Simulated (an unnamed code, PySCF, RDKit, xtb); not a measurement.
**Isomers of WCl3F3, a sample narrowed down**

Which of a sample of isomers of WCl3F3 is the most stable in the gas at 298.15 K, and what are its properties? The sample is small against all isomers, and the most stable one of this formula need not be in it. One structure proposed beforehand is put among the starts (marked given), to see whether the search confirms or beats it.

Plan: many cheap relaxations first (GFN2-xTB), then density-functional screening, relaxation at PBE0-D4/def2-SVP, vibrations (at GFN2-xTB) and a final energy. The numbers are computed, not measured.

1 further run of the same task is left out (set aside as unsound or not needed).

## (1) Drawing up candidates

Isomers were drawn by moving bonds and hydrogen atoms under normal valences; this is a sample, not all of them. O–O, O–halogen and N–halogen bonds and N–N–N chains are not drawn. That gives 1 candidate.

```tsv
label	SMILES	spin
c155	[F][W]([F])([F])([Cl])([Cl])[Cl]	singlet
```

Candidates are built by distance geometry, with a force field where one applies, in up to four conformers (letters a to d). 6 more come from a given structure, shaken or with two atoms exchanged.

## (2) Cheap relaxation of all starts

All 8 starts are relaxed the same way. One of them, c155a (given structure), in full:

Input file start.xyz:

```xyz
7
c155a
Cl     0.491550     1.697580    -1.356780
Cl    -1.182290     1.354270     1.418850
Cl     1.139220    -1.478680    -1.321580
F     -0.404630    -1.424380     1.135080
F      1.497630     0.251840     1.010540
F     -1.538100    -0.392230    -0.894900
W     -0.003390    -0.008410     0.008800
```

On the command line:

```bash
$ xtb start.xyz --gfn 2 --opt
```

Standard output (excerpt; [...] marks lines left out):

```text
* xtb version 6.7.1
[...]
          :  # basis functions                  52          :
[...]
          :  # electrons                        48          :
[...]
          :  Hamiltonian                  GFN2-xTB          :
[...]
          :  net charge                          0          :
          :  unpaired electrons                  0          :
[...]
   *** convergence criteria satisfied after 24 iterations ***
[...]
   *** GEOMETRY OPTIMIZATION CONVERGED AFTER 7 ITERATIONS ***
[...]
   *** convergence criteria satisfied after 3 iterations ***
[...]
         ::                     SUMMARY                     ::
         :::::::::::::::::::::::::::::::::::::::::::::::::::::
         :: total energy             -30.660022483227 Eh    ::
         :: gradient norm              0.000642600791 Eh/a0 ::
         :: HOMO-LUMO gap              3.142038891862 eV    ::
         ::.................................................::
         :: SCC energy               -30.682545196753 Eh    ::
         :: -> isotropic ES           -0.127086628950 Eh    ::
         :: -> anisotropic ES         -0.003278976003 Eh    ::
         :: -> anisotropic XC         -0.007378974950 Eh    ::
         :: -> dispersion             -0.008483216216 Eh    ::
         :: repulsion energy           0.022522713526 Eh    ::
         :: add. restraining           0.000000000000 Eh    ::
         :: total charge              -0.000000000000 e     ::
         :::::::::::::::::::::::::::::::::::::::::::::::::::::
[...]
        24        2.0000           -0.4768195             -12.9749 (HOMO)
        25                         -0.3613517              -9.8329 (LUMO)
[...]
     #   Z          covCN         q      C6AA      α(0)
     1  17          0.878    -0.164   104.267    15.621
     2  17          0.869    -0.207   105.632    15.723
     3  17          0.868    -0.206   105.609    15.722
     4   9          0.759    -0.364    13.074     4.271
     5   9          0.760    -0.342    12.818     4.229
     6   9          0.760    -0.343    12.822     4.229
     7  74          4.864     1.626   333.374    40.270
[...]
     #   Z sym  total        # sym  WBO       # sym  WBO       # sym  WBO
 ---------------------------------------------------------------------------
     1  17      1.431 --     7      1.189
     2  17      1.364 --     7      1.117
     3  17      1.365 --     7      1.117
     4   9      1.083 --     7      0.874
     5   9      1.109 --     7      0.902
     6   9      1.109 --     7      0.902
     7  74      6.100 --     1      1.189     3      1.117     2      1.117
                             5      0.902     6      0.902     4      0.874
 ---------------------------------------------------------------------------
[...]
molecular dipole:
                 x           y           z       tot (Debye)
 q only:        0.169       0.563      -0.451
   full:        0.066       0.197      -0.162       0.670
molecular quadrupole (traceless):
[...]
          | TOTAL ENERGY              -30.660022483227 Eh   |
          | GRADIENT NORM               0.000642600791 Eh/α |
          | HOMO-LUMO GAP               3.142038891862 eV   |
           -------------------------------------------------
[...]
```

## (3) Distinct minima at GFN2-xTB

7 of the 8 relaxations converged; 4 ended on a minimum already found. 3 distinct structures remain:

```tsv
label	start	SMILES after	spin	energy (kcal/mol)
c817	altered	[F][W]([F])([F])([Cl])([Cl])[Cl]	singlet	0.0
c155b	drawn	[F][W]([F])([F])([Cl])([Cl])[Cl]	singlet	7.2
c762	altered	[F][W]([F])([F])([Cl])([Cl])[Cl]	triplet	78.6
```

GFN2-xTB has no spin polarisation, so it can't rank spin states and is rough for open shells.

## (4) Screening with a density functional

A choice of the minima (the low ones first, few conformers of a pattern, up to a cap) and the lowest that fell apart get a single point at r2SCAN-D4/def2-SVP on the tight-binding geometry. The first, c817:

Input file input.yaml:

```yaml
crystal:
  periodic: [false, false, false]
  atoms:
    - {symbol: Cl, position_ang: [0.594943, 1.600828, -1.400468]}
    - {symbol: Cl, position_ang: [-1.243911, 1.572357, 1.273356]}
    - {symbol: Cl, position_ang: [1.351576, -1.512010, -0.881433]}
    - {symbol: F, position_ang: [-0.367009, -1.189789, 1.434795]}
    - {symbol: F, position_ang: [1.484858, 0.531523, 1.202487]}
    - {symbol: F, position_ang: [-1.386449, -0.497025, -0.784883]}
    - {symbol: W, position_ang: [0.068790, 0.073976, 0.151241]}
basis:
  gaussian: {orbitals: def2-SVP}
hamiltonian: {xc: {name: r2SCAN}, dispersion: d4}
scf: {lower_state_search: "off"}
output: {orbitals: {seedname: orbitals}}
```

On the command line:

```bash
$ dft run input.yaml --threads 2 --pin off --max-ram 6090MiB --events-out events.jsonl --progress --plain --runs-dir runs
```

Standard output (excerpt; [...] marks lines left out):

```text
Warning: RAYON_NUM_THREADS=2 ignored (pool sized by the plan → 2); use --threads N
Functional definition: r2SCAN
  name "r2SCAN"
[...]
1336 factors; their error is unknown
[...]
mean field -47528.94321266 eV, -1746.6564467903 hartree, gradient 1.1e-6 eV, S^2 0.000000; 0 other end points of the search recorded, 0 dependent functions left out
reference -47528.94323742 eV, -1746.6564477003 hartree; 46, 46 occupied and 82, 82 virtual orbitals, 1336 factors
Total energy: -47529.01266033 eV, -1746.6589989453 hartree
Checks for a lower state left out: stability, starts, cluster_reference, orbital_swaps, neighbouring_geometries, increment
```

Wall time 5.1 s (2 threads of Arm Neoverse V2, shared host); peak memory 0.18 GiB.

Relative energies in kcal/mol, each column from its lowest structure that stays in one piece:

```tsv
label	SMILES	spin	GFN2-xTB	r2SCAN-D4/def2-SVP
c817	[F][W]([F])([F])([Cl])([Cl])[Cl]	singlet	0.0	0.0
c155b	[F][W]([F])([F])([Cl])([Cl])[Cl]	singlet	7.2	1.3
c762	[F][W]([F])([F])([Cl])([Cl])[Cl]	triplet	78.6	59.2
```

## (5) Refinement at PBE0-D4/def2-SVP

3 candidates are relaxed at PBE0-D4/def2-SVP (chosen among the lowest in one piece, with other spins of them). The first, c817:

Input file input.yaml:

```yaml
crystal:
  periodic: [false, false, false]
  atoms:
    - symbol: Cl
      position_ang: [0.594943, 1.600828, -1.400468]
    - symbol: Cl
      position_ang: [-1.243911, 1.572357, 1.273356]
    - symbol: Cl
      position_ang: [1.351576, -1.512010, -0.881433]
    - symbol: F
      position_ang: [-0.367009, -1.189789, 1.434795]
    - symbol: F
      position_ang: [1.484858, 0.531523, 1.202487]
    - symbol: F
      position_ang: [-1.386449, -0.497025, -0.784883]
    - symbol: W
      position_ang: [0.068790, 0.073976, 0.151241]
basis:
  gaussian: {orbitals: def2-SVP}
magnetization: {spin_polarized: false}
hamiltonian: {xc: {name: PBE0}, dispersion: d4}
scf: {lower_state_search: "off"}
relax: {f_tol: 0.006}
```

On the command line:

```bash
$ dft run input.yaml --threads 2 --pin off --max-ram 6090MiB --events-out events.jsonl --progress --plain --runs-dir runs
```

Standard output (excerpt; [...] marks lines left out):

```text
Warning: RAYON_NUM_THREADS=2 ignored (pool sized by the plan → 2); use --threads N
[...]
Functional definition: PBE0
  name "PBE0"
[...]
1284 factors; integrals over basis functions are off by at most 1.1e-4 eV
[...]
mean field -47512.42505864 eV, -1746.0494158266 hartree, gradient 7.0e-6 eV, S^2 0.000000; 0 other end points of the search recorded, 0 dependent functions left out
[...]
reference -47512.42511184 eV, -1746.0494177815 hartree; 46, 46 occupied and 82, 82 virtual orbitals, 1284 factors
relax step   1: F+E_penalty+E_count = -47512.68763614 eV  Δ(F+E_penalty+E_count) = +0.000e0 eV  max|allowed force component| = 7.954e-1 eV/Å  Δτ_max = 0.0000 Å  (17 SCF iters, accepted)
[...]
relax step   5: F+E_penalty+E_count = -47512.72921849 eV  Δ(F+E_penalty+E_count) = +7.217e-4 eV  max|allowed force component| = 7.810e-2 eV/Å  Δτ_max = 0.0146 Å  (24 SCF iters, rejected (line search))
[...]
relax step   6: F+E_penalty+E_count = -47512.73002767 eV  Δ(F+E_penalty+E_count) = -8.748e-5 eV  max|allowed force component| = 5.762e-4 eV/Å  Δτ_max = 0.0060 Å  (24 SCF iters, accepted)
Total energy: -47512.73008105 eV, -1746.0606251934 hartree
Atom 0 at     0.599957     1.614383    -1.413937 Å, force    -0.000021     0.000330    -0.000126 eV/Å
Atom 1 at    -1.250408     1.554136     1.291460 Å, force     0.000015    -0.000543     0.000248 eV/Å
Atom 2 at     1.345215    -1.530017    -0.863261 Å, force    -0.000119    -0.000475     0.000413 eV/Å
Atom 3 at    -0.371459    -1.202801     1.448331 Å, force    -0.000148    -0.000194     0.000312 eV/Å
Atom 4 at     1.514568     0.562580     1.193423 Å, force    -0.000118     0.000436    -0.000526 eV/Å
Atom 5 at    -1.400035    -0.481392    -0.823287 Å, force     0.000283     0.000576    -0.000235 eV/Å
Atom 6 at     0.064959     0.062972     0.162366 Å, force     0.000109    -0.000130    -0.000085 eV/Å
Dipole moment:     0.039191     0.113779    -0.115541 e Å
Checks for a lower state left out: stability, starts, cluster_reference, orbital_swaps, neighbouring_geometries, increment
```

Wall time 26 s (2 threads of Arm Neoverse V2, shared host); peak memory 0.3 GiB.

Energy change by step (eV): 0.0000, -0.0383, -0.0417, -0.0423, -0.0416, -0.0424.

After the run. Bond lengths: Cl1–W7 2.275 Å, Cl2–W7 2.287 Å, Cl3–W7 2.287 Å, F4–W7 1.856 Å, F5–W7 1.848 Å, F6–W7 1.848 Å. Some angles: Cl1–W7–Cl2 91.9°, Cl1–W7–Cl3 91.9°, Cl1–W7–F4 180.0°, Cl1–W7–F5 91.0°, Cl1–W7–F6 91.0°, Cl2–W7–Cl3 176.3°, Cl2–W7–F4 88.1°, Cl2–W7–F5 90.0°, Cl2–W7–F6 90.0°, Cl3–W7–F4 88.1°.

## (6) Ranking at PBE0-D4/def2-SVP

```tsv
label	spin	r2SCAN-D4/def2-SVP (kcal/mol)	PBE0-D4/def2-SVP, relaxed (kcal/mol)	time
c817	singlet	0.0	0.0	26 s
c155b	singlet	1.3	1.2	22 s
c762	triplet	59.2	49.6	4.8 min
```

c817: Bond lengths: Cl1–W7 2.275 Å, Cl2–W7 2.287 Å, Cl3–W7 2.287 Å, F4–W7 1.856 Å, F5–W7 1.848 Å, F6–W7 1.848 Å. Some angles: Cl1–W7–Cl2 91.9°, Cl1–W7–Cl3 91.9°, Cl1–W7–F4 180.0°, Cl1–W7–F5 91.0°, Cl1–W7–F6 91.0°, Cl2–W7–Cl3 176.3°, Cl2–W7–F4 88.1°, Cl2–W7–F5 90.0°, Cl2–W7–F6 90.0°, Cl3–W7–F4 88.1°.

c155b: Bond lengths: Cl1–W7 2.274 Å, Cl2–W7 2.274 Å, Cl3–W7 2.274 Å, F4–W7 1.855 Å, F5–W7 1.855 Å, F6–W7 1.855 Å. Some angles: Cl1–W7–Cl2 92.9°, Cl1–W7–Cl3 92.9°, Cl1–W7–F4 175.9°, Cl1–W7–F5 89.9°, Cl1–W7–F6 89.9°, Cl2–W7–Cl3 92.9°, Cl2–W7–F4 89.9°, Cl2–W7–F5 89.9°, Cl2–W7–F6 175.9°, Cl3–W7–F4 89.9°.

c762: Bond lengths: Cl1–W7 2.463 Å, Cl2–W7 2.483 Å, Cl3–W7 2.270 Å, F4–W7 1.864 Å, F5–W7 1.860 Å, F6–W7 1.847 Å. Some angles: Cl1–W7–Cl2 65.5°, Cl1–W7–Cl3 89.8°, Cl1–W7–F4 165.2°, Cl1–W7–F5 101.6°, Cl1–W7–F6 83.4°, Cl2–W7–Cl3 86.8°, Cl2–W7–F4 101.6°, Cl2–W7–F5 167.0°, Cl2–W7–F6 83.3°, Cl3–W7–F4 97.0°.

## (7) Harmonic analysis of the finalists

The lowest few in one piece go on as finalists. In this search the thermal terms come from GFN2-xTB at its own nearest minimum. The first, c817:

Input file start.xyz:

```xyz
7
c817
Cl     0.599957     1.614383    -1.413937
Cl    -1.250408     1.554136     1.291460
Cl     1.345215    -1.530017    -0.863261
F     -0.371459    -1.202801     1.448331
F      1.514568     0.562580     1.193423
F     -1.400035    -0.481392    -0.823287
W      0.064959     0.062972     0.162366
```

On the command line:

```bash
$ xtb start.xyz --gfn 2 --ohess tight
```

Standard output (excerpt; [...] marks lines left out):

```text
* xtb version 6.7.1
[...]
          :  # basis functions                  52          :
[...]
          :  # electrons                        48          :
[...]
          :  Hamiltonian                  GFN2-xTB          :
[...]
          :  net charge                          0          :
          :  unpaired electrons                  0          :
[...]
   *** convergence criteria satisfied after 25 iterations ***
[...]
   *** GEOMETRY OPTIMIZATION CONVERGED AFTER 11 ITERATIONS ***
[...]
   *** convergence criteria satisfied after 4 iterations ***
[...]
         ::                     SUMMARY                     ::
         :::::::::::::::::::::::::::::::::::::::::::::::::::::
         :: total energy             -30.660026771350 Eh    ::
         :: gradient norm              0.000039427627 Eh/a0 ::
         :: HOMO-LUMO gap              3.142840464620 eV    ::
         ::.................................................::
         :: SCC energy               -30.682621711622 Eh    ::
         :: -> isotropic ES           -0.127067592003 Eh    ::
         :: -> anisotropic ES         -0.003272789244 Eh    ::
         :: -> anisotropic XC         -0.007371777740 Eh    ::
         :: -> dispersion             -0.008485247839 Eh    ::
         :: repulsion energy           0.022594940272 Eh    ::
         :: add. restraining           0.000000000000 Eh    ::
         :: total charge               0.000000000000 e     ::
         :::::::::::::::::::::::::::::::::::::::::::::::::::::
[...]
        24        2.0000           -0.4767962             -12.9743 (HOMO)
        25                         -0.3612991              -9.8314 (LUMO)
[...]
     #   Z          covCN         q      C6AA      α(0)
     1  17          0.878    -0.165   104.280    15.622
     2  17          0.869    -0.206   105.617    15.722
     3  17          0.869    -0.206   105.617    15.722
     4   9          0.759    -0.363    13.070     4.270
     5   9          0.760    -0.343    12.821     4.229
     6   9          0.760    -0.343    12.821     4.229
     7  74          4.864     1.626   333.375    40.270
[...]
          | TOTAL ENERGY              -30.660026771367 Eh   |
          | TOTAL ENTHALPY            -30.640265246921 Eh   |
          | TOTAL FREE ENERGY         -30.689295968390 Eh   |
          | GRADIENT NORM               0.000039482867 Eh/α |
[...]
```

## (8) Zero-point energy and free-energy terms

As xtb prints them, at 298.15 K, with its own treatment of low modes:

```tsv
label	SMILES	spin	lowest mode (cm⁻¹)	zero-point (kcal/mol)	G − E (kcal/mol)
c817	[F][W]([F])([F])([Cl])([Cl])[Cl]	singlet	69	5.1	-18.4
c155b	[F][W]([F])([F])([Cl])([Cl])[Cl]	singlet	85	5.0	-18.2
c762	[F][W]([F])([F])([Cl])([Cl])[Cl]	triplet	52	4.6	-20.2
```

## (9) Energies at the top level

Single points at CCSD(T)/def2-SVP + MP2/def2-TZVPP - MP2/def2-SVP on the refined geometries decide the order.

c817, CCSD(T)/def2-SVP:

Input file input.yaml:

```yaml
crystal:
  periodic: [false, false, false]
  atoms:
    - {symbol: Cl, position_ang: [0.599957, 1.614383, -1.413937]}
    - {symbol: Cl, position_ang: [-1.250408, 1.554136, 1.291460]}
    - {symbol: Cl, position_ang: [1.345215, -1.530017, -0.863261]}
    - {symbol: F, position_ang: [-0.371459, -1.202801, 1.448331]}
    - {symbol: F, position_ang: [1.514568, 0.562580, 1.193423]}
    - {symbol: F, position_ang: [-1.400035, -0.481392, -0.823287]}
    - {symbol: W, position_ang: [0.064959, 0.062972, 0.162366]}
basis:
  gaussian: {orbitals: def2-SVP}
correlation: {method: ccsd_t, frozen_orbitals: {Cl: 5, F: 1, W: 0}}
```

On the command line:

```bash
$ dft run input.yaml --threads 2 --pin off --max-ram 6090MiB --events-out events.jsonl --progress --plain --runs-dir runs
```

Standard output (excerpt; [...] marks lines left out):

```text
Warning: RAYON_NUM_THREADS=2 ignored (pool sized by the plan → 2); use --threads N
Functional definition: HF
  name "HF"
[...]
1173 factors; integrals over basis functions are off by at most 5.7e-4 eV
[...]
mean field -47420.76410231 eV, -1742.6809378115 hartree, gradient 3.7e-6 eV, S^2 0.000000; 0 other end points of the search recorded, 0 dependent functions left out
18 core orbitals not correlated: weight in the atoms' cores, before any rotation towards them, 1.000 or more for the frozen orbitals, at most 0.000 for the correlated occupied ones
reference -47420.76410231 eV, -1742.6809378115 hartree; 28, 28 occupied and 82, 82 virtual orbitals, 1173 factors
second order -36.98969105 eV of doubles, -0.00000000 eV of singles
cycle   1  -34.65332421 eV  change     2.3e0 eV  update   3.0e-1
[...]
cycle  12  -36.45428479 eV  change    4.9e-5 eV  update   1.1e-5
perturbative correction -1.45569004 eV, -0.0534956224 hartree
Total energy: -47458.67407714 eV, -1744.0741036904 hartree
```

It took 60 s on 2 threads of Arm Neoverse V2, shared host; peak memory 0.88 GiB.

## (10) c817 at MP2/def2-TZVPP

Edit input.yaml of step 9 so:

```diff
@@ -11,3 +11,6 @@
 basis:
-  gaussian: {orbitals: def2-SVP}
-correlation: {method: ccsd_t, frozen_orbitals: {Cl: 5, F: 1, W: 0}}
+  gaussian:
+    orbitals: def2-TZVPP
+correlation:
+  method: mp2
+  frozen_orbitals: {Cl: 5, F: 1, W: 0}
```

On the command line:

```bash
$ dft run input.yaml --threads 2 --pin off --max-ram 6090MiB --events-out events.jsonl --progress --plain --runs-dir runs
```

Standard output:

```text
Warning: RAYON_NUM_THREADS=2 ignored (pool sized by the plan → 2); use --threads N
[... 2 set-up lines as earlier in the session ...]
  exchange = exact_x
  correlation = 0
1765 factors; integrals over basis functions are off by at most 4.5e-4 eV
mean field evaluation 1: about -47433.6442 eV, gradient 7.6e1 eV
mean field evaluation 2: about -47434.0084 eV, gradient 7.7e1 eV
mean field evaluation 4: about -47445.1564 eV, gradient 7.2e0 eV
mean field evaluation 8: about -47445.3176 eV, gradient 1.3e0 eV
mean field evaluation 16: about -47445.3242 eV, gradient 1.9e-6 eV
mean field -47445.32423991 eV, -1743.5835062207 hartree, gradient 1.8e-6 eV, S^2 0.000000; 0 other end points of the search recorded, 0 dependent functions left out
18 core orbitals not correlated: weight in the atoms' cores, before any rotation towards them, 1.000 or more for the frozen orbitals, at most 0.000 for the correlated occupied ones
reference -47445.32423991 eV, -1743.5835062207 hartree; 28, 28 occupied and 229, 229 virtual orbitals, 1765 factors
second order -50.10562732 eV of doubles, -0.00000000 eV of singles
Total energy: -47495.42986723 eV, -1745.4248540620 hartree
```

It took 14 s on 2 threads of Arm Neoverse V2, shared host; peak memory 0.84 GiB.

## (11) c155b at CCSD(T)/def2-SVP

Input file input.yaml:

```yaml
crystal:
  periodic: [false, false, false]
  atoms:
    - symbol: Cl
      position_ang: [0.770135, 1.105497, -2.754789]
    - symbol: Cl
      position_ang: [-2.397783, 1.385013, -1.882050]
    - symbol: Cl
      position_ang: [-0.022547, 1.873988, 0.352796]
    - symbol: F
      position_ang: [-1.623168, -0.575380, 0.156873]
    - symbol: F
      position_ang: [-1.008825, -1.171229, -2.251997]
    - symbol: F
      position_ang: [0.832580, -0.792108, -0.519714]
    - symbol: W
      position_ang: [-0.576170, 0.245743, -1.135691]
basis:
  gaussian:
    orbitals: def2-SVP
correlation:
  method: ccsd_t
  frozen_orbitals: {Cl: 5, F: 1, W: 0}
```

On the command line:

```bash
$ dft run input.yaml --threads 2 --pin off --max-ram 6090MiB --events-out events.jsonl --progress --plain --runs-dir runs
```

Standard output (excerpt; [...] marks lines left out):

```text
Warning: RAYON_NUM_THREADS=2 ignored (pool sized by the plan → 2); use --threads N
[... 2 set-up lines as earlier in the session ...]
[...]
1169 factors; integrals over basis functions are off by at most 6.7e-4 eV
[...]
mean field -47420.67321186 eV, -1742.6775976490 hartree, gradient 2.0e-6 eV, S^2 0.000000; 0 other end points of the search recorded, 0 dependent functions left out
18 core orbitals not correlated: weight in the atoms' cores, before any rotation towards them, 1.000 or more for the frozen orbitals, at most 0.000 for the correlated occupied ones
reference -47420.67321186 eV, -1742.6775976490 hartree; 28, 28 occupied and 82, 82 virtual orbitals, 1169 factors
second order -37.06120920 eV of doubles, -0.00000000 eV of singles
cycle   1  -34.65123186 eV  change     2.4e0 eV  update   3.1e-1
[...]
cycle  11  -36.48347431 eV  change    1.6e-5 eV  update   2.2e-5
perturbative correction -1.46780807 eV, -0.0539409518 hartree
Total energy: -47458.62449424 eV, -1744.0722815523 hartree
```

Wall time 57 s (2 threads of Arm Neoverse V2, shared host); peak memory 0.88 GiB.

(Continued in part 2 of 2.)
